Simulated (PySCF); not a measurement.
# C₆H₈ClF: magnetic properties

Wanted: magnetic properties for C₆H₈ClF (`C[C@@]1(F)[C@H]2C[C@]1(Cl)C2`).

Computed with PySCF 2.14.0 and routines of our own; the level stands in each step. Atoms count from 0.

## Step 1: The starting structure

16 atoms, charge 0, multiplicity 1; geometry from: GFN2-xTB.

## Step 2: Magnetic properties: GIAO wB97X-D/pcSseg-1

The job: settings as JSON, then the geometry in Å.

```
{"job": {"kind": "mag", "xc": "wB97X-D", "basis": "pcSseg-1", "isotopologues": 2}, "charge": 0, "multiplicity": 1}
C      1.871517     0.221620     0.545291
C      0.573860    -0.475235     0.207650
F      0.823997    -1.833837     0.300904
C     -0.792576    -0.053263     0.793315
C     -0.778281     1.139948    -0.179547
C     -0.306330    -0.074812    -0.995100
Cl     0.147540    -0.075444    -2.681968
C     -1.450643    -0.869895    -0.339873
H      2.171212    -0.064345     1.551504
H      1.791255     1.300413     0.490511
H      2.637935    -0.112596    -0.150838
H     -1.073247    -0.044758     1.837331
H     -0.072271     1.944565    -0.005221
H     -1.751321     1.535499    -0.455888
H     -1.342589    -1.949152    -0.304796
H     -2.457657    -0.579764    -0.624685
```

Level: GIAO wB97X-D/pcSseg-1 magnetisability, rotational g tensor and spin-rotation constants, non-relativistic, gas phase.

Run with:

```
OMP_NUM_THREADS=1 python excited_run.py task.json out
```

One launch serves the whole session: the jobs run in the order shown.

Output:

```text
coarse grid: 14192 points
cycle   1  E = -793.1223454743  dE =  1.711e+00  |g| = 6.090e-01  |ddm| = 3.610e+00
cycle   2  E = -793.1177058564  dE =  4.640e-03  |g| = 7.160e-01  |ddm| = 1.081e+00
cycle   3  E = -793.2001777873  dE = -8.247e-02  |g| = 5.539e-02  |ddm| = 5.611e-01
cycle   4  E = -793.2008190213  dE = -6.412e-04  |g| = 2.392e-02  |ddm| = 7.247e-02
cycle   5  E = -793.2009530949  dE = -1.341e-04  |g| = 5.677e-03  |ddm| = 3.281e-02
cycle   6  E = -793.2009618410  dE = -8.746e-06  |g| = 1.804e-03  |ddm| = 9.934e-03
final grid: 133576 points
cycle   7  E = -793.2645522797  dE = -2.552e-04  |g| = 9.511e-03  |ddm| = 7.835e-02
cycle   8  E = -793.2645526284  dE = -3.486e-07  |g| = 1.034e-02  |ddm| = 2.045e-02
cycle   9  E = -793.2645704830  dE = -1.785e-05  |g| = 9.268e-04  |ddm| = 8.000e-03
cycle  10  E = -793.2645706377  dE = -1.547e-07  |g| = 4.777e-04  |ddm| = 1.433e-03
cycle  11  E = -793.2645706844  dE = -4.669e-08  |g| = 7.578e-05  |ddm| = 5.363e-04
cycle  12  E = -793.2645706861  dE = -1.710e-09  |g| = 2.949e-05  |ddm| = 1.489e-04
cycle  13  E = -793.2645706863  dE = -2.435e-10  |g| = 5.859e-06  |ddm| = 5.277e-05
converged SCF energy = -793.2645706863

Magnetisability tensor (1e-30 J/T^2)
    -1389.51      -12.37       41.10
      -12.37    -1417.31       -4.53
       41.10       -4.53    -1513.37
isotropic -1440.06   principal values   -1525.78  -1421.22  -1373.19
isotropic susceptibility -86.723 1e-6 cm^3/mol

Inertial axes            a          b          c
rot. const./GHz      2.3739     1.5537     1.3786
chi total           -89.599    -84.983    -85.586
chi diamagnetic    -625.870   -839.021   -935.581
chi paramagnetic    536.271    754.037    849.996
quadrupole/D A       -3.350      2.781      0.569
g nuclear            0.5927     0.5409     0.5433
g electronic        -0.5981    -0.5504    -0.5505
g total             -0.0053    -0.0095    -0.0072

Spin-rotation constants (kHz, H = +C I.J)
atom  isotope        aa         bb         cc
  2    19F        1.736      1.357      0.722
  6   35Cl        0.246      0.351      0.379
  8     1H        0.059     -0.169     -0.157
  9     1H       -0.256     -0.153      0.006
 10     1H       -0.220      0.015     -0.152
 11     1H        0.015     -0.120     -0.158
 12     1H       -0.275     -0.161      0.026
 13     1H       -0.201      0.004     -0.160
 14     1H       -0.243     -0.152      0.042
 15     1H       -0.203      0.010     -0.156
  0    13C*       0.338      0.215      0.176
  1    13C*       0.712      0.460      0.341
  3    13C*       0.434      0.233      0.234
  4    13C*       0.436      0.291      0.252
  5    13C*       0.418      0.344      0.301
  7    13C*       0.414      0.304      0.279
* in the singly substituted isotopologue

Isotopologues: g along a, b, c
2H    at 8,9,10,11,12,1    -0.0052    -0.0088    -0.0064
13C   at 0                 -0.0055    -0.0095    -0.0070
```

It took 43 s on 1 thread of Arm Neoverse V1, shared host; peak memory 0.88 GiB.

Key values:

```csv
quantity,value
magnetisability,-1440·10⁻³⁰ J/T²
molar susceptibility,-86.7·10⁻⁶ cm³/mol
"rotational g (a, b, c)","-0.0053, -0.0095, -0.0072"
```

## Step 3: Magnetic properties: GIAO wB97X/def2-SVP, grid 3

The job, as its differences from that of step 2:

```diff
@@ -1,2 +1,2 @@
-{"job": {"kind": "mag", "xc": "wB97X-D", "basis": "pcSseg-1", "isotopologues": 2}, "charge": 0, "multiplicity": 1}
+{"job": {"kind": "mag", "xc": "wB97X", "basis": "def2-SVP", "grid": 3, "scf": {"conv": 1e-08}}, "charge": 0, "multiplicity": 1}
 C      1.871517     0.221620     0.545291
```

Level: GIAO wB97X/def2-SVP magnetisability, rotational g tensor and spin-rotation constants, non-relativistic, gas phase.

Output:

```text
final grid: 196320 points
cycle   1  E = -792.8677952197  dE =  1.799e+00  |g| = 6.496e-01  |ddm| = 4.404e+00
cycle   2  E = -792.8735888471  dE = -5.794e-03  |g| = 7.114e-01  |ddm| = 1.896e+00
cycle   3  E = -792.9631662929  dE = -8.958e-02  |g| = 5.124e-02  |ddm| = 9.653e-01
cycle   4  E = -792.9638851129  dE = -7.188e-04  |g| = 2.053e-02  |ddm| = 1.125e-01
cycle   5  E = -792.9639979165  dE = -1.128e-04  |g| = 6.139e-03  |ddm| = 4.137e-02
cycle   6  E = -792.9640082117  dE = -1.030e-05  |g| = 1.528e-03  |ddm| = 1.194e-02
cycle   7  E = -792.9640092229  dE = -1.011e-06  |g| = 4.927e-04  |ddm| = 5.526e-03
cycle   8  E = -792.9640093145  dE = -9.163e-08  |g| = 1.697e-04  |ddm| = 1.770e-03
cycle   9  E = -792.9640093238  dE = -9.317e-09  |g| = 4.111e-05  |ddm| = 4.120e-04
converged SCF energy = -792.9640093238

Magnetisability tensor (1e-30 J/T^2)
    -1391.99       -6.24       37.46
       -6.24    -1429.61       -3.41
       37.46       -3.41    -1509.69
isotropic -1443.76   principal values   -1520.62  -1430.56  -1380.11
isotropic susceptibility -86.945 1e-6 cm^3/mol

Inertial axes            a          b          c
rot. const./GHz      2.3739     1.5537     1.3786
chi total           -89.555    -85.243    -86.039
chi diamagnetic    -625.208   -837.883   -934.489
chi paramagnetic    535.654    752.640    848.450
quadrupole/D A       -2.837      2.487      0.351
g nuclear            0.5927     0.5409     0.5433
g electronic        -0.5974    -0.5494    -0.5495
g total             -0.0047    -0.0085    -0.0062

Spin-rotation constants (kHz, H = +C I.J)
atom  isotope        aa         bb         cc
  2    19F        1.417      1.102      0.579
  6   35Cl        0.203      0.289      0.311
  8     1H        0.056     -0.173     -0.159
  9     1H       -0.260     -0.157      0.005
 10     1H       -0.227      0.013     -0.155
 11     1H        0.011     -0.120     -0.159
 12     1H       -0.276     -0.163      0.023
 13     1H       -0.202      0.001     -0.163
 14     1H       -0.247     -0.155      0.039
 15     1H       -0.205      0.007     -0.159
  0    13C*       0.285      0.182      0.146
  1    13C*       0.646      0.421      0.294
  3    13C*       0.380      0.199      0.199
  4    13C*       0.380      0.247      0.218
  5    13C*       0.366      0.307      0.271
  7    13C*       0.356      0.258      0.243
* in the singly substituted isotopologue
```

Run time: 40 s. Hardware: 1 thread of Arm Neoverse V1, shared host; peak memory 0.78 GiB.

From this job:

```csv
quantity,value
magnetisability,-1444·10⁻³⁰ J/T²
molar susceptibility,-86.9·10⁻⁶ cm³/mol
"rotational g (a, b, c)","-0.0047, -0.0085, -0.0062"
```

## Step 4: Magnetic properties (C6H8ClF (triplet)): OLYP/MINI

The job, as its differences from that of step 3:

```diff
@@ -1,2 +1,2 @@
-{"job": {"kind": "mag", "xc": "wB97X", "basis": "def2-SVP", "grid": 3, "scf": {"conv": 1e-08}}, "charge": 0, "multiplicity": 1}
+{"job": {"kind": "mag", "xc": "OLYP", "basis": "MINI", "gauge": [0, 5, 0], "scf": {"max_cycle": 57}}, "charge": 0, "multiplicity": 3}
 C      1.871517     0.221620     0.545291
```

Level: OLYP/MINI.

Output:

```text
NotImplementedError: this response code serves closed shells only; the SCF ended at -788.23518105 Eh with <S^2> = 2.0014
```

Wall time 9.2 s (1 thread of Arm Neoverse V1, shared host); peak memory 0.4 GiB.

Diagnosis: The input makes an open shell, and this response code serves closed shells alone. Cure: restore the closed-shell charge and spin, or use an unrestricted response code.

## Step 5: Magnetic properties side by side

```csv
level,ξ (10⁻³⁰ J/T²),g(a),g(b),gap (eV),functions,time
GIAO wB97X-D/pcSseg-1,-1440,-0.0053,-0.0095,13.27,183,43 s
"GIAO wB97X/def2-SVP, grid 3",-1444,-0.0047,-0.0085,14.48,156,40 s
```

## Step 6: What came out

| quantity | value |
| --- | --- |
| magnetisability (step 2, GIAO wB97X-D/pcSseg-1) | -1440·10⁻³⁰ J/T² |
| molar susceptibility (step 2, GIAO wB97X-D/pcSseg-1) | -86.7·10⁻⁶ cm³/mol |
| rotational g (a, b, c) (step 2, GIAO wB97X-D/pcSseg-1) | -0.0053, -0.0095, -0.0072 |
| magnetisability over the levels | -1444 to -1440·10⁻³⁰ J/T² |
| runs | 1 failed, 0 ended on unsound input |

What this shows: The magnetisability spreads by 0.3 % over 2 levels of like cost. Two levels can agree by chance, so this spread shows no convergence. Vibrational averaging and real surroundings are missing from these values.
